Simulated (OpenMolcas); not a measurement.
**BH2O2F (SMILES OB(O)F), step by step**

We compute a single-point energy (HF/ANO-R0), then the energy (CASSCF(2,2)/ANO-R1), then the energy along one coordinate (CASPT2(2,2)/ANO-R1), then the energy along one coordinate (SC-NEVPT2(2,2)/ANO-R1), then an energy scan (MC-PDFT[tPBE](2,2)/ANO-R1) of BH2O2F. 

The results are computed with OpenMolcas 26.06.

### Step 1. The molecule

BH2O2F: 6 atoms, total charge 0, spin state singlet. As SMILES, `OB(O)F`. The shape is that of a PBE0-D4/def2-TZVP optimisation. This is one conformer, not always the lowest.

Bond lengths: O1–B2 1.360 Å, B2–O3 1.352 Å, B2–F4 1.333 Å, O1–H5 0.960 Å, O3–H6 0.960 Å. Angles: O1–B2–O3 121.6°, O1–B2–F4 120.5°, O3–B2–F4 117.9°, B2–O1–H5 113.1°, B2–O3–H6 112.5°.

### Step 2. A single-point energy at HF/ANO-R0 (sfX2C) (run 1)

The input, mol.xyz:

```xyz
6

O     -0.477500     0.971000    -0.208400
B     -0.023800    -0.307500    -0.106500
O      0.989400    -0.635200     0.726100
F     -0.573100    -1.280600    -0.833200
H     -1.198900     1.066100    -0.834300
H      1.326000     0.122200     1.210000
```

The input, step1.inp:

```
&GATEWAY
  Coord=mol.xyz
  Basis=ANO-R0
  Group=NoSym

&SEWARD

&SCF
  PrOrbitals=0

&LOCALISATION
  Occupied
  Freeze
  Pipek-Mezey

&LOCALISATION
  FileOrb=$Project.LocOrb
  Virtual
  Pipek-Mezey
```

The run is started by

```bash
$ export MOLCAS_MEM=1860
$ pymolcas step1.inp > step1.log
```

Log:

```text
--- Start Module: gateway ---
[...]
--- Stop Module: gateway /rc=_RC_ALL_IS_WELL_ ---
[...]
      Basis functions           22
[...]
       Convergence after  11 Iterations
[...]
::    Total SCF energy                               -274.8099854202
[...]
      Total spin, S                                     0.0000000000
[...]
      Total electronic charge=   32.000000
      Total            charge=   -0.000000
[...]
      Dipole Moment (debye):
      Origin of the operator (angstrom)=   -0.0443   -0.3303   -0.1303
                   X= -4.9350E-01               Y=  1.6321E+00               Z= -5.3375E-02           Total=  1.7059E+00
      Quadrupole Moment (debye*angstrom):
[...]
--- Start Module: localisation ---
[...]
--- Stop Module: localisation /rc=_RC_ALL_IS_WELL_ ---
--- Start Module: localisation ---
[...]
--- Stop Module: localisation /rc=_RC_ALL_IS_WELL_ ---
[...]
```

Wall time 3.6 s (1 thread of Intel Xeon Platinum 8259CL at 2.50GHz (Skylake/Cascade Lake), shared host); peak memory 0.38 GiB.

### Step 3. The energy at CASSCF(2,2)/ANO-R1 (sfX2C) (run 2)

mol.xyz is that of step 2.

The input, step2.input:

```
>>> EXPORT MOLCAS_PRINT=2
&GATEWAY
Coord=mol.xyz
Basis=ANO-R0
Group=NoSym
&SEWARD
&RASSCF
FileOrb=$CurrDir/step1.LocOrb
Alter=2
1 10 16
1 17 20
Spin=1
Nactel=2 0 0
Inactive=15
Ras2=2
OrbListing=Nothing
>>> COPY $Project.RunFile RUNFIL1
>>> COPY $Project.RasOrb INPORB
&GATEWAY
Coord=mol.xyz
Basis=ANO-R1
Group=NoSym
&SEWARD
>>> COPY $Project.RunFile RUNFIL2
&EXPBAS
&RASSCF
FileOrb=$Project.ExpOrb
Spin=1
Nactel=2 0 0
Inactive=15
Ras2=2
OrbListing=Nothing
OrbAppear=Compact
```

The run is started by

```bash
$ export MOLCAS_MEM=1860
$ pymolcas step2.input > step2.log
```

Log:

```text
--- Start Module: gateway ---
[...]
--- Stop Module: gateway /rc=_RC_ALL_IS_WELL_ ---
[...]
      Basis functions           22
[...]
      Number of active orbitals                  2
[...]
      Spin quantum number                      0.0
[...]
      Active orbitals                            2
[...]
      Number of CSFs                             3
[...]
      Number of root(s) required                 1
[...]
      Convergence after 11 iterations
[...]
      printout of CI-coefficients larger than  0.05 for root  1
      energy=    -274.822871
      conf/sym  11     Coeff  Weight
             1  20   0.99674 0.99350
             3  02  -0.08065 0.00650
      Natural orbitals and occupation numbers for root  1
      sym 1:   1.986990   0.013010
      ************************************************************************************************************************
      *                                                    Final results                                                     *
[...]
::    RASSCF root number  1 Total energy:   -274.82287125
[...]
      Basis functions           66
[...]
--- Start Module: expbas ---
[...]
--- Stop Module: expbas /rc=_RC_ALL_IS_WELL_ ---
--- Start Module: rasscf ---
[...]
      Convergence after 18 iterations
[...]
      Natural orbitals and occupation numbers for root  1
      sym 1:   1.987973   0.012027
      ************************************************************************************************************************
      *                                                    Final results                                                     *
[...]
::    RASSCF root number  1 Total energy:   -275.50880585
[...]
      Total electronic charge=   32.000000
      Total            charge=   -0.000000
[...]
      Dipole Moment (debye):
      Origin of the operator (angstrom)=   -0.0443   -0.3303   -0.1303
                   X= -4.9223E-01               Y=  1.8961E+00               Z=  1.0902E-02           Total=  1.9590E+00
      Quadrupole Moment (debye*angstrom):
[...]
--- Stop Module: rasscf /rc=_RC_ALL_IS_WELL_ ---
[...]
```

Wall time 15 s (1 thread of Intel Xeon Platinum 8259CL at 2.50GHz (Skylake/Cascade Lake), shared host); peak memory 0.42 GiB.

### Step 4. An energy scan at CASPT2(2,2)/ANO-R1 (sfX2C, ipea shift 0.25 Eh, pt2 variant SS) (run 3)

The input, step3.input:

```
* BFH2O2 CASPT2
>>> COPY $CurrDir/step2.RasOrb $Project.RasOrb
>>> ForEach K in (1, 2, 3, 4, 5, 6, 7, 8, 9)
&GATEWAY
Coord = $CurrDir/point$K.xyz
Basis = ANO-R1
Group = NoSym
&SEWARD
&RASSCF
FileOrb = $Project.RasOrb
Spin = 1
Nactel = 2 0 0
Inactive = 15
Ras2 = 2
OrbListing = Nothing
OrbAppear = Compact
&CASPT2
Imaginary = 0.2
Frozen = 4
>>> EndDo
```

The run is started by

```bash
$ export MOLCAS_MEM=1860
$ pymolcas step3.input > step3.log
```

Log:

```text
[...]
      Basis functions           66
[...]
      Number of active orbitals                  2
[...]
      Spin quantum number                      0.0
[...]
      Active orbitals                            2
[...]
      Number of CSFs                             3
[...]
      Number of root(s) required                 1
[...]
      Convergence after 10 iterations
[...]
      Natural orbitals and occupation numbers for root  1
      sym 1:   1.992194   0.007806
      ************************************************************************************************************************
      *                                                    Final results                                                     *
[...]
::    RASSCF root number  1 Total energy:   -275.48499440
[...]
::    CASPT2 Root  1     Total energy:   -276.12228606
[...]
      Convergence after 11 iterations
[...]
      Natural orbitals and occupation numbers for root  1
      sym 1:   1.987971   0.012029
      ************************************************************************************************************************
      *                                                    Final results                                                     *
[...]
      Convergence after 17 iterations
[...]
      Natural orbitals and occupation numbers for root  1
      sym 1:   1.841298   0.158702
      ************************************************************************************************************************
      *                                                    Final results                                                     *
[...]
      Convergence after 15 iterations
[...]
      Natural orbitals and occupation numbers for root  1
      sym 1:   1.622802   0.377198
      ************************************************************************************************************************
      *                                                    Final results                                                     *
[...]
      Convergence after 16 iterations
[...]
      Natural orbitals and occupation numbers for root  1
      sym 1:   1.312970   0.687030
      ************************************************************************************************************************
      *                                                    Final results                                                     *
[...]
::    RASSCF root number  1 Total energy:   -275.28598562
[...]
::    CASPT2 Root  1     Total energy:   -275.87781848
[...]
      Convergence after 18 iterations
[...]
::    RASSCF root number  1 Total energy:   -275.28076454
[...]
::    CASPT2 Root  1     Total energy:   -275.86911072
[...]
```

It took 98 s on 1 thread of Intel Xeon Platinum 8259CL at 2.50GHz (Skylake/Cascade Lake), shared host; peak memory 0.42 GiB.

The scan, from its lowest point:

```tsv
F4–B2 (Å)	energy (kJ/mol)
1.200	61.1
1.333	0.0
1.466	29.4
1.666	141.2
1.933	313.2
2.266	490.6
2.666	627.3
3.199	703.0
3.999	725.9
```

### Step 5. An energy scan at SC-NEVPT2(2,2)/ANO-R1 (sfX2C, pt2 variant SC-NEVPT2) (run 4)

The input, step4.input:

```
>>> COPY $CurrDir/step2.RasOrb $Project.RasOrb
>>> ForEach K in (1, 2, 3, 4, 5, 6, 7, 8, 9)

&GATEWAY
  Coord
  $CurrDir/point$K.xyz
  Basis
  ANO-R1
  Group
  NoSym

&SEWARD

&RASSCF
  FileOrb
  $Project.RasOrb
  Spin
  1
  Nactel
  2 0 0
  Inactive
  15
  Ras2
  2
  OrbListing
  Nothing
  OrbAppear
  Compact

&CASPT2
  SC-NEVPT2
  Frozen
  4
>>> EndDo
```

The run is started by

```bash
$ export MOLCAS_MEM=1860
$ pymolcas step4.input > step4.log
```

Log:

```text
[...]
      Basis functions           66
[...]
      Number of active orbitals                  2
[...]
      Spin quantum number                      0.0
[...]
      Active orbitals                            2
[...]
      Number of CSFs                             3
[...]
      Number of root(s) required                 1
[...]
      Convergence after 10 iterations
[...]
      printout of CI-coefficients larger than  0.05 for root  1
      energy=    -275.484994
      conf/sym  11     Coeff  Weight
             1  20   0.99805 0.99610
             3  02  -0.06247 0.00390
      Natural orbitals and occupation numbers for root  1
      sym 1:   1.992194   0.007806
      ************************************************************************************************************************
      *                                                    Final results                                                     *
[...]
::    RASSCF root number  1 Total energy:   -275.48499440
[...]
      E2 (Variational):          -0.6344806257
[...]
::    SC-NEVPT2 Root  1     Total energy:   -276.11939513
[...]
      Convergence after 11 iterations
[...]
      Natural orbitals and occupation numbers for root  1
      sym 1:   1.987971   0.012029
      ************************************************************************************************************************
      *                                                    Final results                                                     *
[...]
      Convergence after 17 iterations
[...]
      Natural orbitals and occupation numbers for root  1
      sym 1:   1.841298   0.158702
      ************************************************************************************************************************
      *                                                    Final results                                                     *
[...]
      Convergence after 15 iterations
[...]
      Natural orbitals and occupation numbers for root  1
      sym 1:   1.622802   0.377198
      ************************************************************************************************************************
      *                                                    Final results                                                     *
[...]
      Convergence after 16 iterations
[...]
::    RASSCF root number  1 Total energy:   -275.28598562
[...]
::    SC-NEVPT2 Root  1     Total energy:   -275.87320130
[...]
      Convergence after 18 iterations
[...]
::    RASSCF root number  1 Total energy:   -275.28076454
[...]
      E2 (Variational):          -0.5840019995
[...]
      Reference weight:           0.86970
[...]
::    SC-NEVPT2 Root  1     Total energy:   -275.86476654
[...]
```

Wall time 93 s (1 thread of Intel Xeon Platinum 8259CL at 2.50GHz (Skylake/Cascade Lake), shared host); peak memory 0.42 GiB.

The scan, from its lowest point:

```tsv
F4–B2 (Å)	energy (kJ/mol)
1.200	65.5
1.333	0.0
1.466	25.1
1.666	132.5
1.933	303.9
2.266	488.1
2.666	634.0
3.199	711.8
3.999	734.0
```

### Step 6. The energy along one coordinate at MC-PDFT[tPBE](2,2)/ANO-R1 (sfX2C) (run 5)

The input, step5.input:

```
>>> COPY $CurrDir/step2.RasOrb $Project.RasOrb
>>> ForEach K in (1, 2, 3, 4, 5, 6, 7, 8, 9)

&GATEWAY
 Coord
 $CurrDir/point$K.xyz
 Basis
 ANO-R1
 Group
 NoSym

&SEWARD

&RASSCF
 FileOrb
 $Project.RasOrb
 Spin
 1
 Nactel
 2 0 0
 Inactive
 15
 Ras2
 2
 OrbListing
 Nothing
 OrbAppear
 Compact

&MCPDFT
 KSDFT
 T:PBE
>>> EndDo
```

The run is started by

```bash
$ export MOLCAS_MEM=1860
$ pymolcas step5.input > step5.log
```

Log:

```text
--- Start Module: gateway ---
[...]
      Basis functions           66
[...]
      Number of active orbitals                  2
[...]
      Spin quantum number                      0.0
[...]
      Active orbitals                            2
[...]
      Number of CSFs                             3
[...]
      Number of root(s) required                 1
[...]
      Convergence after 10 iterations
[...]
      printout of CI-coefficients larger than  0.05 for root  1
      energy=    -275.484994
      conf/sym  11     Coeff  Weight
             1  20   0.99805 0.99610
             3  02  -0.06247 0.00390
      Natural orbitals and occupation numbers for root  1
      sym 1:   1.992194   0.007806
      ************************************************************************************************************************
      *                                                    Final results                                                     *
[...]
::    RASSCF root number  1 Total energy:   -275.48499440
[...]
::    MCPDFT root number  1 Total energy:   -276.45146624
[...]
      Convergence after 11 iterations
[...]
      Natural orbitals and occupation numbers for root  1
      sym 1:   1.987971   0.012029
      ************************************************************************************************************************
      *                                                    Final results                                                     *
[...]
      Convergence after 17 iterations
[...]
      Natural orbitals and occupation numbers for root  1
      sym 1:   1.841298   0.158702
      ************************************************************************************************************************
      *                                                    Final results                                                     *
[...]
      Convergence after 15 iterations
[...]
      Natural orbitals and occupation numbers for root  1
      sym 1:   1.622802   0.377198
      ************************************************************************************************************************
      *                                                    Final results                                                     *
[...]
      Convergence after 16 iterations
[...]
::    RASSCF root number  1 Total energy:   -275.28598562
[...]
::    MCPDFT root number  1 Total energy:   -276.21195759
[...]
      Convergence after 18 iterations
[...]
::    RASSCF root number  1 Total energy:   -275.28076454
[...]
      Total electronic charge=   32.000000
      Total            charge=   -0.000000
[...]
::    MCPDFT root number  1 Total energy:   -276.19940183
[...]
```

It took 97 s on 1 thread of Intel Xeon Platinum 8259CL at 2.50GHz (Skylake/Cascade Lake), shared host; peak memory 0.42 GiB.

The scan, from its lowest point:

```tsv
F4–B2 (Å)	energy (kJ/mol)
1.200	64.6
1.333	0.0
1.466	22.0
1.666	118.0
1.933	268.0
2.266	432.5
2.666	587.5
3.199	693.4
3.999	726.4
```

### Step 7. Results

| quantity | value |
| --- | --- |
| run 1, HF/ANO-R0: total energy | -274.80999 Eh |
| run 1, HF/ANO-R0: dipole moment | 1.71 D |
| run 1, HF/ANO-R0: HOMO energy | -12.32 eV |
| run 1, HF/ANO-R0: LUMO energy | 5.94 eV |
| run 1, HF/ANO-R0: HOMO–LUMO gap | 18.25 eV |
| run 2, CASSCF(2,2)/ANO-R1: total energy | -275.50881 Eh |
| run 2, CASSCF(2,2)/ANO-R1: dipole moment (CASSCF density) | 1.96 D |
| run 3, CASPT2(2,2)/ANO-R1: lowest energy of the scan | -276.14558 Eh |
| run 4, SC-NEVPT2(2,2)/ANO-R1: lowest energy of the scan | -276.14433 Eh |
| run 5, MC-PDFT[tPBE](2,2)/ANO-R1: lowest energy of the scan | -276.47607 Eh |
